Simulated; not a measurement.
# r2SCAN/cc-pVDZ run of GeHSCl2F (SMILES [F][Ge]([SH])([Cl])[Cl])

Aim: the vertical ionisation energy of GeHSCl2F at r2SCAN/cc-pVDZ, from 2 runs. 

Program for the calculation: unnamed code.

72 further runs of the same task are left out: 72 set aside as unsound or not needed. Runs told in other sessions of the task aren't counted.

## (1) The system as given

GeHSCl2F: 6 atoms, total charge 0, spin state singlet. As SMILES, `[F][Ge]([SH])([Cl])[Cl]`. The coordinates come from a PBE0-D4/def2-TZVP relaxation. This is one conformer, not always the lowest.

Bond lengths: F1–Ge2 1.720 Å, Ge2–S3 2.181 Å, Ge2–Cl4 2.115 Å, Ge2–Cl5 2.121 Å, S3–H6 1.346 Å. Angles: F1–Ge2–S3 111.1°, F1–Ge2–Cl4 107.1°, F1–Ge2–Cl5 104.8°, S3–Ge2–Cl4 109.1°, S3–Ge2–Cl5 113.6°, Cl4–Ge2–Cl5 110.9°, Ge2–S3–H6 92.1°.

## (2) A single-point energy at r2SCAN/cc-pVDZ

Contents of run.yaml:

```yaml
crystal:
  periodic: [false, false, false]
  atoms:
    - {symbol: F, position_ang: [1.026900, -1.407000, -0.691200]}
    - {symbol: Ge, position_ang: [-0.148100, -0.195600, -0.359900]}
    - {symbol: S, position_ang: [-0.244400, 0.240000, 1.774800]}
    - {symbol: Cl, position_ang: [-2.016500, -0.953000, -0.997700]}
    - {symbol: Cl, position_ang: [0.438900, 1.465300, -1.540500]}
    - {symbol: H, position_ang: [0.985300, 0.786300, 1.768500]}
basis:
  gaussian:
    orbitals: cc-pVDZ
hamiltonian:
  xc: r2scan
accuracy: high
output: {orbitals: {seedname: orbitals}}
```

Command:

```console
$ dft run run.yaml --threads 1 --pin off --max-ram 2610MiB --events-out events.jsonl --progress --plain --runs-dir runs
```

Standard output:

```text
Warning: RAYON_NUM_THREADS=1 ignored (pool sized by the plan → 1); use --threads N
Functional definition: r2SCAN
  name "r2SCAN"
  parameter k0 = 0.174
  parameter k1 = 0.065
  parameter a1 = 4.9479
  exchange = r2scan_x(k0 = k0, k1 = k1, a1 = a1)
  correlation = r2scan_c
2231 factors; integrals over basis functions are off by at most 4.4e-9 eV
mean field evaluation 1: about -95129.7908 eV, gradient 3.5e1 eV
mean field evaluation 2: about -95122.9030 eV, gradient 7.4e1 eV
mean field evaluation 4: about -95132.0114 eV, gradient 2.9e0 eV
mean field evaluation 8: about -95132.0275 eV, gradient 4.0e-2 eV
mean field evaluation 16: about -95132.0275 eV, gradient 9.2e-6 eV
mean field -95132.02747354 eV, -3496.0375268482 hartree, gradient 3.9e-8 eV, S^2 0.000000; 0 other end points of the search recorded, 0 dependent functions left out
reference -95132.02747416 eV, -3496.0375268712 hartree; 46, 46 occupied and 54, 54 virtual orbitals, 2231 factors
Total energy: -95132.02747416 eV, -3496.0375268712 hartree
```

It took 34 s on 1 thread of Arm Neoverse V2, shared host; peak memory 0.35 GiB.

## (3) The doublet cation

Contents of in.yaml:

```yaml
crystal:
  periodic: [false, false, false]
  atoms:
    - symbol: F
      position_ang: [1.026900, -1.407000, -0.691200]
    - symbol: Ge
      position_ang: [-0.148100, -0.195600, -0.359900]
    - symbol: S
      position_ang: [-0.244400, 0.240000, 1.774800]
    - symbol: Cl
      position_ang: [-2.016500, -0.953000, -0.997700]
    - symbol: Cl
      position_ang: [0.438900, 1.465300, -1.540500]
    - symbol: H
      position_ang: [0.985300, 0.786300, 1.768500]
basis:
  gaussian:
    orbitals: cc-pVDZ
total_charge: 1
magnetization:
  spin_polarized: true
  initial_magnetization: 1
hamiltonian:
  xc: r2scan
accuracy: high
output:
  orbitals: {seedname: orbitals}
```

Command:

```console
$ dft run in.yaml --threads 1 --pin off --max-ram 2610MiB --events-out events.jsonl --progress --plain --runs-dir runs
```

Standard output:

```text
Warning: RAYON_NUM_THREADS=1 ignored (pool sized by the plan → 1); use --threads N
Functional definition: r2SCAN
  name "r2SCAN"
  parameter k0 = 0.174
  parameter k1 = 0.065
  parameter a1 = 4.9479
  exchange = r2scan_x(k0 = k0, k1 = k1, a1 = a1)
  correlation = r2scan_c
2231 factors; integrals over basis functions are off by at most 4.4e-9 eV
mean field evaluation 1: about -95114.7234 eV, gradient 4.2e1 eV
mean field evaluation 2: about -94927.9635 eV, gradient 1.7e2 eV
mean field evaluation 4: about -95116.1232 eV, gradient 2.8e1 eV
mean field evaluation 8: about -95121.4339 eV, gradient 5.1e-1 eV
mean field evaluation 16: about -95121.4318 eV, gradient 1.0e-2 eV
mean field evaluation 32: about -95121.4318 eV, gradient 1.0e-7 eV
mean field evaluation 64: about -95121.4088 eV, gradient 4.0e-1 eV
mean field -95121.43180857 eV, -3495.6481433426 hartree, gradient 6.6e-8 eV, S^2 0.754340; 8 other end points of the search recorded, 0 dependent functions left out
reference -95121.43181010 eV, -3495.6481433991 hartree; 46, 45 occupied and 54, 55 virtual orbitals, 2231 factors
Total energy: -95121.43181010 eV, -3495.6481433991 hartree
```

It took 1.9 min on 1 thread of Arm Neoverse V2, shared host; peak memory 0.56 GiB.

## (4) What came out

Level: r2SCAN/cc-pVDZ.

| quantity | value |
| --- | --- |
| singlet GeHSCl2F: total energy | -3496.03753 Eh |
| singlet GeHSCl2F: HOMO energy | -7.51 eV |
| singlet GeHSCl2F: LUMO energy | -2.50 eV |
| singlet GeHSCl2F: HOMO–LUMO gap | 5.01 eV |
| doublet cation: total energy | -3495.64814 Eh |
| doublet cation: HOMO energy (highest over α and β) | -13.64 eV |
| doublet cation: LUMO energy (lowest over α and β) | -13.41 eV |
| doublet cation: ⟨S²⟩ | 0.754 |
| vertical ionisation energy (to the doublet cation) | 10.596 eV |

The vertical ionisation energy comes to 10.60 eV (244 kcal/mol). −ε(HOMO) before ionisation, 7.51 eV, is 3.09 eV below this ionisation energy.
